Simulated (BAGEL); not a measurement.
# ROHF/aug-cc-pVDZ (density fitting with qzvpp-jkfit) run of C2H3BF (SMILES [H]/[C]=C\BF)

Aim: the vertical doublet–quartet gap of C2H3BF at ROHF/aug-cc-pVDZ (density fitting with qzvpp-jkfit), from 2 runs. 

The calculation is run with BAGEL 1.2.2.

1 further run of the same task is left out (set aside as unsound or not needed).

## (1) The structure to begin with

C2H3BF: 7 atoms, total charge 0, spin state doublet. As SMILES, `[H]/[C]=C\BF`. The shape is that of a GFN2-xTB optimisation.

Bond lengths: C1–C2 1.304 Å, C2–B3 1.562 Å, B3–F4 1.315 Å, C1–H5 1.069 Å, C2–H6 1.086 Å, B3–H7 1.173 Å. Angles: C1–C2–B3 124.4°, C2–B3–F4 119.5°, C1–C2–H6 119.3°, B3–C2–H6 116.4°, C2–C1–H5 134.9°, C2–B3–H7 123.4°, F4–B3–H7 117.1°.

## (2) A single-point energy at ROHF/aug-cc-pVDZ (density fitting with qzvpp-jkfit)

File calc.json:

```json
{ "bagel" : [

{
  "title" : "molecule",
  "basis" : "aug-cc-pvdz.json",
  "df_basis" : "qzvpp-jkfit",
  "angstrom" : "true",
  "geometry" : [
    { "atom" : "C", "xyz" : [      -1.058670,       1.087830,      -0.170310 ] },
    { "atom" : "C", "xyz" : [      -0.022110,       0.555310,       0.414520 ] },
    { "atom" : "B", "xyz" : [       0.633300,      -0.796470,      -0.011420 ] },
    { "atom" : "F", "xyz" : [       0.123450,      -1.476110,      -1.015100 ] },
    { "atom" : "H", "xyz" : [      -1.686760,       0.812830,      -0.990720 ] },
    { "atom" : "H", "xyz" : [       0.435300,       1.069120,       1.254490 ] },
    { "atom" : "H", "xyz" : [       1.575490,      -1.252500,       0.518530 ] }
  ]
},

{
  "title" : "rohf",
  "nopen" : 1
},

{
  "title" : "print",
  "file" : "orbitals.molden",
  "orbitals" : "true"
}

]}
```

The basis set aug-cc-pVDZ is read from a file made from the Basis Set Exchange's data (not shown).

Run with:

```console
$ BAGEL_NUM_THREADS=1 BAGEL calc.json > calc.out
```

Standard output:

```text
* using 1 threads per process

  ===============================================================
  ===============================================================

  *** Geometry ***

  { "atom" : "C", "xyz" : [     -2.000596,      2.055701,     -0.321839 ] },
  { "atom" : "C", "xyz" : [     -0.041782,      1.049384,      0.783329 ] },
  { "atom" : "B", "xyz" : [      1.196764,     -1.505110,     -0.021581 ] },
  { "atom" : "F", "xyz" : [      0.233287,     -2.789444,     -1.918261 ] },
  { "atom" : "H", "xyz" : [     -3.187514,      1.536026,     -1.872189 ] },
  { "atom" : "H", "xyz" : [      0.822598,      2.020344,      2.370643 ] },
  { "atom" : "H", "xyz" : [      2.977245,     -2.366882,      0.979880 ] },

  Number of auxiliary basis functions:      356

  Since a DF basis is specified, we compute 2- and 3-index integrals:
    o Being stored without compression. Storage requirement is 0.040 GB

  Number of basis functions:      119
  Number of electrons      :       29

    * METHOD: MOLECULE                             0.15

  *** Open-shell HF ***

  === Nuclear Repulsion ===
    91.4713090683

      * DIIS with orbital gradients will be used.

  === ROHF iteration (aug-cc-pvdz.json) ===
      0       -201.26438439          0.03778223           0.11
      1       -201.49935038          0.02242508           0.11
      2       -201.56175734          0.01134594           0.11
      3       -201.59201369          0.00210983           0.11
      4       -201.59342254          0.00086848           0.11
      5       -201.59384198          0.00032442           0.11
      6       -201.59395403          0.00008966           0.11
      7       -201.59400015          0.00003978           0.11
      8       -201.59400558          0.00001365           0.11
      9       -201.59400693          0.00000512           0.11
     10       -201.59400703          0.00000169           0.11
     11       -201.59400705          0.00000070           0.11
     12       -201.59400709          0.00000031           0.11
     13       -201.59400709          0.00000018           0.11
     14       -201.59400710          0.00000013           0.11
     15       -201.59400710          0.00000008           0.11
     16       -201.59400711          0.00000004           0.11
     17       -201.59400711          0.00000002           0.11
     18       -201.59400711          0.00000001           0.11
    * SCF iteration converged.

    * S^2 (ROHF) is 0.7500

    * Permanent dipole moment:
           (    0.009799,    -0.242056,    -0.175241) a.u.

    * METHOD: ROHF                                 2.27

    * METHOD: PRINT                                0.02

  ===============================================================
```

Run time: 2.6 s. Hardware: 1 thread of Arm Neoverse V2, shared host; peak memory 0.12 GiB.

## (3) The quartet

File calc.json:

```json
{ "bagel" : [

{
  "title" : "molecule",
  "basis" : "aug-cc-pvdz.json",
  "df_basis" : "qzvpp-jkfit",
  "angstrom" : true,
  "geometry" : [
    { "atom" : "C", "xyz" : [   -1.058670,    1.087830,   -0.170310 ] },
    { "atom" : "C", "xyz" : [   -0.022110,    0.555310,    0.414520 ] },
    { "atom" : "B", "xyz" : [    0.633300,   -0.796470,   -0.011420 ] },
    { "atom" : "F", "xyz" : [    0.123450,   -1.476110,   -1.015100 ] },
    { "atom" : "H", "xyz" : [   -1.686760,    0.812830,   -0.990720 ] },
    { "atom" : "H", "xyz" : [    0.435300,    1.069120,    1.254490 ] },
    { "atom" : "H", "xyz" : [    1.575490,   -1.252500,    0.518530 ] }
  ]
},
{ "title" : "rohf", "nopen" : 3 },
{ "title" : "print", "file" : "orbitals.molden", "orbitals" : true }

]}
```

The basis set aug-cc-pVDZ is read from a file made from the Basis Set Exchange's data (not shown).

Run with:

```console
$ BAGEL_NUM_THREADS=1 BAGEL calc.json > calc.out
```

Standard output:

```text
* using 1 threads per process

  ===============================================================
  ===============================================================

  *** Geometry ***

  { "atom" : "C", "xyz" : [     -2.000596,      2.055701,     -0.321839 ] },
  { "atom" : "C", "xyz" : [     -0.041782,      1.049384,      0.783329 ] },
  { "atom" : "B", "xyz" : [      1.196764,     -1.505110,     -0.021581 ] },
  { "atom" : "F", "xyz" : [      0.233287,     -2.789444,     -1.918261 ] },
  { "atom" : "H", "xyz" : [     -3.187514,      1.536026,     -1.872189 ] },
  { "atom" : "H", "xyz" : [      0.822598,      2.020344,      2.370643 ] },
  { "atom" : "H", "xyz" : [      2.977245,     -2.366882,      0.979880 ] },

  Number of auxiliary basis functions:      356

  Since a DF basis is specified, we compute 2- and 3-index integrals:
    o Being stored without compression. Storage requirement is 0.040 GB

  Number of basis functions:      119
  Number of electrons      :       29

    * METHOD: MOLECULE                             0.15

  *** Open-shell HF ***

  === Nuclear Repulsion ===
    91.4713090683

      * DIIS with orbital gradients will be used.

  === ROHF iteration (aug-cc-pvdz.json) ===
      0       -201.16435997          0.03450975           0.10
      1       -201.39387971          0.01988454           0.11
      2       -201.45205163          0.00984043           0.11
      3       -201.48002566          0.00256926           0.11
      4       -201.48320557          0.00122821           0.11
      5       -201.48438952          0.00055112           0.11
      6       -201.48481341          0.00017750           0.11
      7       -201.48493234          0.00008114           0.11
      8       -201.48495162          0.00002121           0.11
      9       -201.48495451          0.00000855           0.11
     10       -201.48495358          0.00000292           0.11
     11       -201.48495351          0.00000148           0.11
     12       -201.48495324          0.00000049           0.11
     13       -201.48495322          0.00000022           0.11
     14       -201.48495317          0.00000013           0.11
     15       -201.48495316          0.00000007           0.11
     16       -201.48495316          0.00000003           0.11
     17       -201.48495316          0.00000001           0.11
    * SCF iteration converged.

    * S^2 (ROHF) is 3.7500

    * Permanent dipole moment:
           (    0.063058,    -0.491556,    -0.317094) a.u.

    * METHOD: ROHF                                 2.09

    * METHOD: PRINT                                0.02

  ===============================================================
```

Run time: 2.5 s. Hardware: 1 thread of Arm Neoverse V2, shared host; peak memory 0.12 GiB.

## (4) Summary of results

At ROHF/aug-cc-pVDZ (density fitting with qzvpp-jkfit):

```
                                        quantity          value
                           doublet: total energy  -201.59401 Eh
                          doublet: dipole moment         0.76 D
                                   doublet: ⟨S²⟩          0.750
                           quartet: total energy  -201.48495 Eh
                          quartet: dipole moment         1.50 D
                                   quartet: ⟨S²⟩          3.750
vertical energy of the quartet above the doublet       2.968 eV
```

In words: At this shape the quartet lies 2.97 eV (286 kJ/mol) above the doublet.
